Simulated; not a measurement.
# CH5B2F, SMILES BB(C)F: a rigid torsion scan

With the Python package of the program (0.2.0).

Run as a notebook:

```python
import dft as az
from ase import Atoms
```

```python
atoms = Atoms(["B", "B", "C", "F", "H", "H", "H", "H", "H"], positions=[
    [-0.1483, 1.2166, -0.9184],
    [0.3935, -0.2003, -0.413],
    [-0.1525, -0.8343, 0.9329],
    [1.4636, -0.8771, -1.2069],
    [0.1936, 1.7241, -1.9594],
    [-1.0084, 1.848, -0.2902],
    [-1.1879, -1.0033, 0.8904],
    [0.1401, -0.1317, 1.783],
    [0.3947, -1.7883, 1.1645],
])
```

```python
# start the scan from a relaxed geometry
first = (
    az.Crystal.molecule_from_ase(atoms).calculation()
    .basis(gaussian="cc-pVDZ")
    .functional("cam_b3lyp")
    .relax(force_tolerance=0.02, max_steps=80)
)
atoms.positions = first.run().report["positions_ang"]
```

    

```python
start = atoms.get_dihedral(2, 1, 0, 4)
energies = {}
for turn in range(0, 360, 40):
    turned = atoms.copy()
    turned.set_dihedral(2, 1, 0, 4, start + turn, indices=[0, 4, 5])
    model = (
        az.Crystal.molecule_from_ase(turned).calculation()
        .basis(gaussian="cc-pVDZ")
        .functional("cam_b3lyp")
    )
    energies[round((start + turn) % 360)] = model.run().report["free_energy_ev"]
floor = min(energies.values())
print("dihedral C2-B1-B0-H4 (deg)   E - E(min) (kJ/mol)")
for angle, e in sorted(energies.items()):
    print(f"{angle:8d} {96.485332 * (e - floor):14.3f}  " + "#" * int(30 * (e - floor) / max(max(energies.values()) - floor, 1e-9)))
```

    dihedral C2-B1-B0-H4 (deg)   E - E(min) (kJ/mol)
          29         20.489  #######################
          69          3.696  ####
         109          3.678  ####
         149         20.640  #######################
         189         26.662  #############################
         229         10.694  ############
         269          0.000
         309         10.736  ############
         349         26.708  ##############################

Caveats:
- The settings weren't tested for convergence.
- The scan is rigid and the energies are electronic, in a modest basis. With rigid groups the curve can differ much from the relaxed path, the start wasn't checked as a minimum of this torsion, and equivalent turns needn't return to the same energy.
- Finished in 68 s on 1 thread of Arm Neoverse V2, on a shared host, peak memory 0.24 GiB.

(Lines on the test bed's own set-up are left out of the output.)
